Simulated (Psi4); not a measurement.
# wB97M-V/def2-QZVP (core potential, sweep point 5) run of RbI (SMILES [Rb][I])

Aim: the vertical electron affinity of RbI at wB97M-V/def2-QZVP (core potential, sweep point 5), from 2 runs. 

Program for the calculation: Psi4 1.11.

## Step 1: The system as given

The species is RbI (2 atoms), meant as a singlet with charge 0. SMILES: `[Rb][I]`. The bond length is the measured one.

Bond lengths: Rb1–I2 3.177 Å.

## Step 2: A single-point energy at wB97M-V/def2-QZVP (core potential, sweep point 5)

The input, input.dat:

```
memory 1600 mb

molecule system {
  0 1
  Rb     0.000000     0.000000     0.000000
  I      0.000000     0.000000     3.176879
  symmetry c1
}

set {
  basis                def2-QZVP
  reference            rks
  puream               true
  scf_type             pk
  dft_radial_points    99
  dft_spherical_points 590
}

energy('wb97m-v')
```

Run with:

```sh
psi4 input.dat output.dat -n 1
```

output.dat:

```text
[...]
    !!!  WARNING: ECP capability is in beta. Please check occupations closely.  !!!
[...]
  Running in c1 symmetry.
[...]
  Nuclear repulsion =   37.478566983744109
[...]
  Multiplicity = 1
[...]
  Nalpha       = 17
  Nbeta        = 17
[...]
    Number of basis functions: 131
[...]
   @RKS iter   1:  -321.19160339099477   -2.57522e+00   8.78390e-03 DIIS/ADIIS
[...]
   @RKS iter   9:  -321.81553197122480   -5.28715e-07   7.07145e-07 DIIS
[...]
    Orbital Energies [Eh]
    ---------------------
    Doubly Occupied:
       1A     -6.898235     2A     -4.900835     3A     -4.900142
       4A     -4.900142     5A     -1.921244     6A     -1.920846
       7A     -1.920846     8A     -1.920158     9A     -1.920154
      10A     -1.406660    11A     -0.764268    12A     -0.761873
      13A     -0.761873    14A     -0.690428    15A     -0.282946
      16A     -0.274741    17A     -0.274741
[...]
  @RKS Final Energy:  -321.81553197122480
   => Energetics <=
    Nuclear Repulsion Energy =             37.4785669837441091
    One-Electron Energy =                -635.2049483325607753
    Two-Electron Energy =                 293.6576864020030371
    DFT Exchange-Correlation Energy =     -17.8772670298945400
    Empirical Dispersion Energy =           0.0000000000000000
    VV10 Nonlocal Energy =                  0.1304300054833562
    Total Energy =                       -321.8155319712248001
[...]
 Multipole Moments:
 ------------------------------------------------------------------------------------
     Multipole            Electronic (a.u.)      Nuclear  (a.u.)        Total (a.u.)
 ------------------------------------------------------------------------------------
 L = 1.  Multiply by 2.5417464519 to convert [e a0] to [Debye]
 Dipole X            :          0.0000001            0.0000000            0.0000001
 Dipole Y            :         -0.0000116            0.0000000           -0.0000116
 Dipole Z            :        -32.3595388           27.7943336           -4.5652052
 Magnitude           :                                                    4.5652052
[...]
```

Wall time 21 s (1 thread of Intel Xeon 6975P-C (Granite Rapids), shared host); peak memory 1.2 GiB.

## Step 3: The doublet anion, same level

The input, calc.in:

```
memory 1600 MB

molecule system {
  -1 2
  Rb     0.000000     0.000000     0.000000
  I      0.000000     0.000000     3.176879
  symmetry c1
}

set {
  basis                def2-QZVP
  reference            uks
  puream               true
  scf_type             pk
  dft_radial_points    99
  dft_spherical_points 590
  maxiter              100
}

e_tot, wfn = energy("wb97m-v", return_wfn=True)
print_variables()
```

Run with:

```sh
psi4 -n 1 calc.in calc.out
```

calc.out:

```text
[...]
    !!!  WARNING: ECP capability is in beta. Please check occupations closely.  !!!
[...]
  Running in c1 symmetry.
[...]
  Nuclear repulsion =   37.478566983744109
[...]
  Multiplicity = 2
[...]
  Nalpha       = 18
  Nbeta        = 17
[...]
    Number of basis functions: 131
[...]
   @UKS iter   1:  -321.02748524309317   -2.41111e+00   9.24270e-03 ADIIS/DIIS
[...]
   @UKS iter  12:  -321.83381603210483   -7.53874e-08   3.52654e-07 DIIS
[...]
   @S^2 Observed:                7.502521501E-01
[...]
    Orbital Energies [Eh]
    ---------------------
    Alpha Occupied:
       1A     -6.791347     2A     -4.793571     3A     -4.793447
       4A     -4.793447     5A     -1.814070     6A     -1.813840
       7A     -1.813840     8A     -1.813625     9A     -1.813622
      10A     -1.248867    11A     -0.616535    12A     -0.604641
      13A     -0.604641    14A     -0.575660    15A     -0.176140
      16A     -0.169804    17A     -0.169804    18A     -0.013394
    Alpha Virtual:
      19A      0.085603    20A      0.085603    21A      0.086532
      22A      0.086534    23A      0.087801    24A      0.098466
      25A      0.098466    26A      0.103086    27A      0.112611
[...]
  @UKS Final Energy:  -321.83381603210483
   => Energetics <=
    Nuclear Repulsion Energy =             37.4785669837441091
    One-Electron Energy =                -639.2537997319301439
    Two-Electron Energy =                 297.7013774193745235
    DFT Exchange-Correlation Energy =     -17.8925027771226048
    Empirical Dispersion Energy =           0.0000000000000000
    VV10 Nonlocal Energy =                  0.1325420738292300
    Total Energy =                       -321.8338160321048349
[...]
 Multipole Moments:
 ------------------------------------------------------------------------------------
     Multipole            Electronic (a.u.)      Nuclear  (a.u.)        Total (a.u.)
 ------------------------------------------------------------------------------------
 L = 1.  Multiply by 2.5417464519 to convert [e a0] to [Debye]
 Dipole X            :          0.0000005            0.0000000            0.0000005
 Dipole Y            :         -0.0000319            0.0000000           -0.0000319
 Dipole Z            :        -26.3805663           27.7943336            1.4137673
 Magnitude           :                                                    1.4137673
[...]
```

Wall time 37 s (1 thread of Intel Xeon 6975P-C (Granite Rapids), shared host); peak memory 1.2 GiB.

## Step 4: Outcome

At wB97M-V/def2-QZVP (core potential, sweep point 5):

| quantity | value |
| --- | --- |
| singlet RbI: total energy | -321.81553 Eh |
| singlet RbI: dipole moment | 11.60 D |
| singlet RbI: HOMO energy | -7.48 eV |
| singlet RbI: LUMO energy | -0.91 eV |
| singlet RbI: HOMO–LUMO gap | 6.56 eV |
| doublet anion: total energy | -321.83382 Eh |
| doublet anion: HOMO energy (highest over α and β) | -0.36 eV |
| doublet anion: LUMO energy (lowest over α and β) | 2.33 eV |
| doublet anion: ⟨S²⟩ | 0.750 |
| vertical electron affinity (to the doublet anion) | 0.498 eV |

**Reading.** At fixed nuclei the extra electron is bound by 0.50 eV (11.5 kcal/mol). The basis has no diffuse functions, so the error can be as large as this value.
